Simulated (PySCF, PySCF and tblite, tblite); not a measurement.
# C5H10O2: conformers and averaged spectra, part 2 of 3

PySCF and tblite. Atoms count from 0. Earlier steps stand in the parts before.

### Step 6. Shieldings, conformer 3: PBE0/pcSseg-1 in chloroform

The job: settings as JSON, then the geometry in Å.

```
{"job": {"xc": "PBE0", "basis": "pcSseg-1", "solvent": "chloroform", "kind": "nmr", "pop": false}, "charge": 0, "multiplicity": 1}
C     -2.644628     0.440977    -0.580603
C     -1.121916     0.454523    -0.600935
C     -0.543833    -0.752372     0.149002
C      0.962211    -0.714895     0.075886
O      1.636639    -1.282825    -0.741398
O      1.470250     0.075238     1.031586
C      2.881939     0.233791     1.030301
H     -3.014027     0.469036     0.441960
H     -3.024874    -0.458594    -1.058832
H     -3.037171     1.304530    -1.111781
H     -0.755857     1.371688    -0.135281
H     -0.768584     0.434066    -1.633827
H     -0.892717    -1.675775    -0.313548
H     -0.854654    -0.719388     1.193209
H      3.370791    -0.727827     1.199475
H      3.111739     0.926747     1.835468
H      3.217695     0.633110     0.071101
```

Standard output:

```text
coarse grid: 13808 points
cycle   1  E = -346.3775328176  dE =  8.761e-01  |g| = 8.717e-01  |ddm| = 3.466e+00
cycle   2  E = -346.1443840350  dE =  2.331e-01  |g| = 1.438e+00  |ddm| = 1.368e+00
cycle   3  E = -346.5119837117  dE = -3.676e-01  |g| = 2.084e-01  |ddm| = 9.332e-01
cycle   4  E = -346.5197365825  dE = -7.753e-03  |g| = 6.996e-02  |ddm| = 1.658e-01
cycle   5  E = -346.5204912727  dE = -7.547e-04  |g| = 1.968e-02  |ddm| = 4.271e-02
cycle   6  E = -346.5205714997  dE = -8.023e-05  |g| = 4.168e-03  |ddm| = 1.533e-02
cycle   7  E = -346.5205750542  dE = -3.555e-06  |g| = 1.072e-03  |ddm| = 3.409e-03
final grid: 132176 points
cycle   8  E = -346.5843384818  dE = -2.548e-05  |g| = 1.424e-02  |ddm| = 2.421e-02
cycle   9  E = -346.5842963436  dE =  4.214e-05  |g| = 2.089e-02  |ddm| = 2.095e-02
cycle  10  E = -346.5843776362  dE = -8.129e-05  |g| = 2.124e-03  |ddm| = 1.240e-02
cycle  11  E = -346.5843784738  dE = -8.376e-07  |g| = 3.619e-04  |ddm| = 1.306e-03
cycle  12  E = -346.5843784926  dE = -1.887e-08  |g| = 1.707e-04  |ddm| = 3.127e-04
cycle  13  E = -346.5843784980  dE = -5.385e-09  |g| = 2.846e-05  |ddm| = 1.199e-04
cycle  14  E = -346.5843784982  dE = -1.746e-10  |g| = 6.517e-06  |ddm| = 2.656e-05
converged SCF energy = -346.5843784982

GIAO shielding tensors (ppm)
atom      isotropic    diamagn.    paramagn.     s11        s22        s33       span
  0 C      169.903     245.481     -75.578    159.226    162.384    188.098     28.872
  1 C      160.429     248.264     -87.835    150.038    160.258    170.992     20.954
  2 C      144.239     250.599    -106.359    126.452    134.926    171.339     44.886
  3 C        3.571     254.150    -250.579    -93.209     30.707     73.216    166.425
  4 O      -82.742     404.091    -486.833   -344.502   -209.478    305.755    650.257
  5 O      144.502     403.100    -258.598    -41.418    230.885    244.039    285.457
  6 C      132.981     242.598    -109.617    102.297    117.584    179.063     76.766
  7 H       30.719      29.021       1.699     26.480     29.031     36.646     10.166
  8 H       30.699      28.620       2.079     26.405     28.934     36.757     10.352
  9 H       30.347      27.682       2.665     25.863     27.461     37.717     11.854
 10 H       29.984      32.750      -2.766     24.842     30.445     34.665      9.823
 11 H       30.031      32.203      -2.172     25.250     30.160     34.683      9.434
 12 H       29.600      32.079      -2.479     25.890     29.434     33.477      7.586
 13 H       29.331      32.518      -3.186     25.909     29.621     32.464      6.556
 14 H       27.801      27.359       0.442     23.987     25.487     33.928      9.942
 15 H       27.801      27.734       0.068     24.000     26.211     33.194      9.194
 16 H       27.798      28.840      -1.042     24.007     25.793     33.595      9.589
```

Wall time 18 s (1 thread of Arm Neoverse V1, shared host); peak memory 0.95 GiB.

In short: HOMO -7.99 eV, LUMO 0.37 eV; dipole 2.30 D.

### Step 7. Shieldings, conformer 4: PBE0/pcSseg-1 in chloroform

The job: settings as JSON, then the geometry in Å.

```
{"job": {"xc": "PBE0", "basis": "pcSseg-1", "solvent": "chloroform", "kind": "nmr", "pop": false}, "charge": 0, "multiplicity": 1}
C     -1.856463     1.110041    -0.421469
C     -1.402600    -0.299216    -0.780267
C     -0.744959    -1.007927     0.410954
C      0.548193    -0.325834     0.788240
O      0.720319     0.371840     1.752038
O      1.507016    -0.588407    -0.111040
C      2.767545     0.023129     0.119906
H     -1.015673     1.711853    -0.085143
H     -2.591533     1.080142     0.379577
H     -2.305990     1.595764    -1.284478
H     -0.690850    -0.262163    -1.607134
H     -2.263643    -0.887696    -1.103802
H     -0.522575    -2.041355     0.142487
H     -1.410824    -0.986726     1.273852
H      3.191483    -0.327844     1.063011
H      2.660151     1.108716     0.167442
H      3.403405    -0.262287    -0.714084
```

Standard output:

```text
coarse grid: 13808 points
cycle   1  E = -346.3780232602  dE =  8.788e-01  |g| = 8.704e-01  |ddm| = 3.449e+00
cycle   2  E = -346.1480213237  dE =  2.300e-01  |g| = 1.431e+00  |ddm| = 1.364e+00
cycle   3  E = -346.5119621095  dE = -3.639e-01  |g| = 2.103e-01  |ddm| = 9.309e-01
cycle   4  E = -346.5199267877  dE = -7.965e-03  |g| = 6.892e-02  |ddm| = 1.671e-01
cycle   5  E = -346.5206533478  dE = -7.266e-04  |g| = 2.014e-02  |ddm| = 4.234e-02
cycle   6  E = -346.5207366976  dE = -8.335e-05  |g| = 4.220e-03  |ddm| = 1.547e-02
cycle   7  E = -346.5207403521  dE = -3.654e-06  |g| = 9.498e-04  |ddm| = 3.314e-03
final grid: 132176 points
cycle   8  E = -346.5839582999  dE = -2.892e-05  |g| = 1.350e-02  |ddm| = 2.618e-02
cycle   9  E = -346.5839202878  dE =  3.801e-05  |g| = 1.982e-02  |ddm| = 1.946e-02
cycle  10  E = -346.5839933485  dE = -7.306e-05  |g| = 1.973e-03  |ddm| = 1.167e-02
cycle  11  E = -346.5839940697  dE = -7.212e-07  |g| = 3.723e-04  |ddm| = 1.229e-03
cycle  12  E = -346.5839940889  dE = -1.923e-08  |g| = 1.785e-04  |ddm| = 3.224e-04
cycle  13  E = -346.5839940949  dE = -5.997e-09  |g| = 2.551e-05  |ddm| = 1.217e-04
cycle  14  E = -346.5839940951  dE = -1.345e-10  |g| = 6.205e-06  |ddm| = 2.313e-05
converged SCF energy = -346.5839940951

GIAO shielding tensors (ppm)
atom      isotropic    diamagn.    paramagn.     s11        s22        s33       span
  0 C      171.756     248.467     -76.711    159.915    169.051    186.300     26.385
  1 C      162.306     247.634     -85.328    155.675    160.710    170.533     14.858
  2 C      145.301     249.510    -104.209    132.617    138.718    164.569     31.952
  3 C        4.048     253.740    -249.693    -91.309     28.864     74.588    165.897
  4 O     -100.562     404.549    -505.111   -389.498   -211.806    299.618    689.117
  5 O      146.069     402.607    -256.539    -44.978    234.925    248.258    293.236
  6 C      133.018     243.479    -110.461    102.385    117.825    178.845     76.460
  7 H       30.787      31.953      -1.165     26.113     31.023     35.226      9.113
  8 H       30.818      29.898       0.920     27.091     28.268     37.094     10.004
  9 H       30.535      28.871       1.664     25.896     27.666     38.043     12.146
 10 H       29.979      32.116      -2.137     25.682     29.180     35.075      9.393
 11 H       29.944      29.892       0.051     24.977     28.340     36.514     11.537
 12 H       28.921      30.733      -1.812     25.378     27.700     33.685      8.307
 13 H       29.683      31.313      -1.629     26.428     28.420     34.201      7.773
 14 H       27.778      27.762       0.017     23.935     25.411     33.988     10.052
 15 H       27.758      29.448      -1.690     23.866     25.926     33.484      9.618
 16 H       27.769      27.948      -0.179     23.941     26.133     33.234      9.293
```

It took 19 s on 1 thread of Arm Neoverse V1, shared host; peak memory 0.98 GiB.

Key values: HOMO -7.96 eV, LUMO 0.30 eV; dipole 2.31 D.

### Step 8. Couplings, conformer 1: B3LYP/6-31G*+pcJ-1

The job: settings as JSON, then the geometry in Å.

```
{"job": {"xc": "B3LYP", "basis": {"default": "6-31G*", "H": "pcJ-1"}, "nuclei": ["H", "F", "P", "Si", "B"], "kind": "j"}, "charge": 0, "multiplicity": 1}
C     -2.090632     0.723331     0.123703
C     -1.730018    -0.661109    -0.400059
C     -0.368641    -1.122353     0.121265
C      0.753615    -0.294003    -0.460539
O      0.826256     0.085598    -1.598603
O      1.693844    -0.047591     0.462728
C      2.823859     0.700674     0.035669
H     -3.068739     1.025463    -0.242391
H     -1.359942     1.455655    -0.211352
H     -2.112998     0.729364     1.211695
H     -1.695809    -0.639772    -1.490381
H     -2.491594    -1.380593    -0.093534
H     -0.190412    -2.157903    -0.179728
H     -0.319485    -1.066424     1.208845
H      2.558236     1.754358    -0.071804
H      3.183346     0.328071    -0.925356
H      3.582117     0.579264     0.805002
```

Standard output:

```text
coarse grid: 13808 points
cycle   1  E = -346.9009627186  dE =  8.720e-01  |g| = 9.555e-01  |ddm| = 3.440e+00
cycle   2  E = -346.4980463820  dE =  4.029e-01  |g| = 1.729e+00  |ddm| = 1.984e+00
cycle   3  E = -347.0624878186  dE = -5.644e-01  |g| = 3.284e-01  |ddm| = 1.458e+00
cycle   4  E = -347.0835292744  dE = -2.104e-02  |g| = 9.020e-02  |ddm| = 3.038e-01
cycle   5  E = -347.0847941764  dE = -1.265e-03  |g| = 3.164e-02  |ddm| = 7.261e-02
cycle   6  E = -347.0850174222  dE = -2.232e-04  |g| = 5.927e-03  |ddm| = 2.846e-02
cycle   7  E = -347.0850251812  dE = -7.759e-06  |g| = 1.398e-03  |ddm| = 5.912e-03
final grid: 132176 points
cycle   8  E = -347.0269288165  dE = -3.795e-05  |g| = 7.884e-03  |ddm| = 2.355e-02
cycle   9  E = -347.0269148520  dE =  1.396e-05  |g| = 1.123e-02  |ddm| = 1.491e-02
cycle  10  E = -347.0269433295  dE = -2.848e-05  |g| = 2.255e-03  |ddm| = 9.390e-03
cycle  11  E = -347.0269442854  dE = -9.559e-07  |g| = 3.513e-04  |ddm| = 1.731e-03
cycle  12  E = -347.0269443040  dE = -1.864e-08  |g| = 1.729e-04  |ddm| = 3.778e-04
cycle  13  E = -347.0269443095  dE = -5.480e-09  |g| = 3.722e-05  |ddm| = 1.376e-04
cycle  14  E = -347.0269443098  dE = -2.799e-10  |g| = 7.599e-06  |ddm| = 3.341e-05
converged SCF energy = -347.0269443098

Indirect spin-spin couplings (Hz)
  i      j    bonds     total        FC       PSO       DSO        SD
  7 H    8 H    2    -14.303   -13.830     2.069    -2.542         -
  7 H    9 H    2    -13.818   -13.302     2.158    -2.674         -
  7 H   10 H    3      3.330     3.441     0.326    -0.438         -
  7 H   11 H    3      3.913     4.045     0.352    -0.483         -
  7 H   12 H    4      1.541     2.001     1.223    -1.683         -
  7 H   13 H    4     -0.569    -0.131     1.008    -1.446         -
  7 H   15 H    7     -0.264    -0.005     0.596    -0.855         -
  7 H   16 H    7     -0.269    -0.002     0.613    -0.880         -
  8 H    9 H    2    -12.990   -12.546     1.991    -2.435         -
  8 H   10 H    3      4.324     4.355     0.169    -0.199         -
  8 H   11 H    3     14.745    15.655     1.883    -2.793         -
  8 H   12 H    4     -0.884    -0.373     1.151    -1.661         -
  8 H   13 H    4     -0.313    -0.226     0.197    -0.284         -
  8 H   14 H    7      0.234    -0.002    -0.654     0.890         -
  8 H   16 H    7     -0.179     0.003     0.360    -0.542         -
  9 H   10 H    3     14.182    15.083     1.883    -2.784         -
  9 H   11 H    3      3.645     3.791     0.404    -0.550         -
  9 H   12 H    4     -0.638    -0.219     0.991    -1.410         -
  9 H   13 H    4      0.213    -0.280    -1.077     1.570         -
  9 H   15 H    7     -0.259    -0.001     0.576    -0.835         -
  9 H   16 H    7     -0.162    -0.000     0.352    -0.513         -
 10 H   11 H    2    -13.581   -13.232     1.843    -2.192         -
 10 H   12 H    3      2.790     2.814     0.275    -0.298         -
 10 H   13 H    3     13.481    14.324     1.821    -2.663         -
 10 H   14 H    6     -0.229    -0.027     0.400    -0.602         -
 10 H   15 H    6     -0.192     0.015     0.433    -0.641         -
 10 H   16 H    6     -0.308     0.033     0.736    -1.076         -
 11 H   12 H    3      5.572     5.528     0.081    -0.037         -
 11 H   13 H    3      2.325     2.429     0.380    -0.484         -
 11 H   14 H    6     -0.350    -0.051     0.672    -0.971         -
 11 H   15 H    6     -0.347    -0.034     0.723    -1.036         -
 11 H   16 H    6     -0.257     0.041     0.696    -0.994         -
 12 H   13 H    2    -15.705   -15.487     1.725    -1.944         -
 12 H   14 H    5      0.457     0.920     0.989    -1.453         -
 12 H   15 H    5      0.276     0.510     0.430    -0.664         -
 13 H   14 H    5     -0.252     0.044     0.608    -0.904         -
 13 H   15 H    5     -0.425     0.003     0.911    -1.339         -
 14 H   15 H    2    -12.967   -12.482     1.844    -2.329         -
 14 H   16 H    2    -11.074   -10.438     2.065    -2.701         -
 15 H   16 H    2    -11.133   -10.481     2.023    -2.675         -
```

Wall time 26 s (1 thread of Arm Neoverse V1, shared host); peak memory 0.93 GiB.

Key values: HOMO -7.38 eV, LUMO 0.38 eV; dipole 1.58 D.

### Step 9. Couplings, conformer 2: B3LYP/6-31G*+pcJ-1

The job: settings as JSON, then the geometry in Å.

```
{"job": {"xc": "B3LYP", "basis": {"default": "6-31G*", "H": "pcJ-1"}, "nuclei": ["H", "F", "P", "Si", "B"], "kind": "j"}, "charge": 0, "multiplicity": 1}
C     -2.872280     0.204586    -0.306278
C     -1.536373    -0.525663    -0.277451
C     -0.372879     0.448399    -0.120418
C      0.960548    -0.258921    -0.088223
O      1.132843    -1.445155    -0.168331
O      1.961952     0.624948     0.046638
C      3.274488     0.082603     0.093973
H     -3.690214    -0.502478    -0.418026
H     -2.908296     0.904697    -1.138270
H     -3.024253     0.761401     0.615950
H     -1.402368    -1.094238    -1.198960
H     -1.518496    -1.237497     0.549258
H     -0.470389     1.022088     0.804113
H     -0.353606     1.165179    -0.944485
H      3.370077    -0.604739     0.936811
H      3.948657     0.927047     0.210332
H      3.493592    -0.460227    -0.827570
```

Standard output:

```text
coarse grid: 13808 points
cycle   1  E = -346.9006729161  dE =  8.718e-01  |g| = 9.596e-01  |ddm| = 3.449e+00
cycle   2  E = -346.4914038317  dE =  4.093e-01  |g| = 1.741e+00  |ddm| = 2.003e+00
cycle   3  E = -347.0647404965  dE = -5.733e-01  |g| = 3.232e-01  |ddm| = 1.471e+00
cycle   4  E = -347.0850170119  dE = -2.028e-02  |g| = 9.111e-02  |ddm| = 2.982e-01
cycle   5  E = -347.0863210314  dE = -1.304e-03  |g| = 3.083e-02  |ddm| = 7.207e-02
cycle   6  E = -347.0865345069  dE = -2.135e-04  |g| = 5.770e-03  |ddm| = 2.807e-02
cycle   7  E = -347.0865417402  dE = -7.233e-06  |g| = 1.545e-03  |ddm| = 5.842e-03
final grid: 132176 points
cycle   8  E = -347.0279140434  dE = -3.808e-05  |g| = 8.369e-03  |ddm| = 2.405e-02
cycle   9  E = -347.0278986763  dE =  1.537e-05  |g| = 1.186e-02  |ddm| = 1.602e-02
cycle  10  E = -347.0279302241  dE = -3.155e-05  |g| = 2.356e-03  |ddm| = 1.011e-02
cycle  11  E = -347.0279312723  dE = -1.048e-06  |g| = 3.384e-04  |ddm| = 1.783e-03
cycle  12  E = -347.0279312894  dE = -1.714e-08  |g| = 1.701e-04  |ddm| = 3.663e-04
cycle  13  E = -347.0279312947  dE = -5.278e-09  |g| = 3.720e-05  |ddm| = 1.315e-04
cycle  14  E = -347.0279312950  dE = -2.891e-10  |g| = 7.336e-06  |ddm| = 3.415e-05
converged SCF energy = -347.0279312950

Indirect spin-spin couplings (Hz)
  i      j    bonds     total        FC       PSO       DSO        SD
  7 H    8 H    2    -13.931   -13.387     2.211    -2.756         -
  7 H    9 H    2    -13.939   -13.395     2.211    -2.755         -
  7 H   10 H    3      3.740     3.862     0.346    -0.468         -
  7 H   11 H    3      3.753     3.874     0.345    -0.466         -
  7 H   12 H    4     -0.626    -0.184     1.018    -1.460         -
  7 H   13 H    4     -0.629    -0.187     1.019    -1.461         -
  7 H   14 H    7     -0.212    -0.024     0.446    -0.634         -
  7 H   15 H    7     -0.212     0.005     0.514    -0.731         -
  7 H   16 H    7     -0.212    -0.024     0.446    -0.634         -
  8 H    9 H    2    -13.243   -12.734     2.151    -2.660         -
  8 H   10 H    3      3.987     4.106     0.364    -0.483         -
  8 H   11 H    3     14.975    15.895     1.916    -2.836         -
  8 H   12 H    4     -0.317    -0.191     0.323    -0.449         -
  8 H   13 H    4      0.199    -0.231    -0.957     1.387         -
  8 H   14 H    7     -0.208    -0.004     0.480    -0.685         -
  8 H   15 H    7     -0.168    -0.004     0.385    -0.549         -
  9 H   10 H    3     14.969    15.888     1.917    -2.836         -
  9 H   11 H    3      3.980     4.098     0.364    -0.483         -
  9 H   12 H    4      0.200    -0.230    -0.959     1.390         -
  9 H   13 H    4     -0.317    -0.191     0.323    -0.449         -
  9 H   15 H    7     -0.168    -0.004     0.385    -0.548         -
  9 H   16 H    7     -0.208    -0.004     0.480    -0.685         -
 10 H   11 H    2    -14.201   -13.964     1.695    -1.932         -
 10 H   12 H    3     13.368    14.225     1.834    -2.690         -
 10 H   13 H    3      4.116     4.123     0.215    -0.222         -
 10 H   14 H    6     -0.244     0.001     0.534    -0.779         -
 10 H   15 H    6     -0.289     0.012     0.652    -0.953         -
 11 H   12 H    3      4.113     4.121     0.214    -0.222         -
 11 H   13 H    3     13.376    14.232     1.834    -2.690         -
 11 H   15 H    6     -0.289     0.012     0.652    -0.952         -
 11 H   16 H    6     -0.244     0.001     0.535    -0.780         -
 12 H   13 H    2    -18.850   -18.741     1.650    -1.758         -
 12 H   14 H    5      0.358     0.583     0.419    -0.644         -
 12 H   15 H    5     -0.243     0.015     0.582    -0.840         -
 12 H   16 H    5      0.194     0.646     0.966    -1.417         -
 13 H   14 H    5      0.178     0.630     0.965    -1.417         -
 13 H   15 H    5     -0.241     0.017     0.585    -0.844         -
 13 H   16 H    5      0.354     0.580     0.423    -0.649         -
 14 H   15 H    2    -10.918   -10.264     2.055    -2.708         -
 14 H   16 H    2    -12.844   -12.363     1.854    -2.335         -
 15 H   16 H    2    -10.903   -10.250     2.057    -2.711         -
```

Run time: 26 s. Hardware: 1 thread of Arm Neoverse V1, shared host; peak memory 0.93 GiB.

This run: HOMO -7.37 eV, LUMO 0.48 eV; dipole 1.59 D.

(Continued in part 3 of 3.)
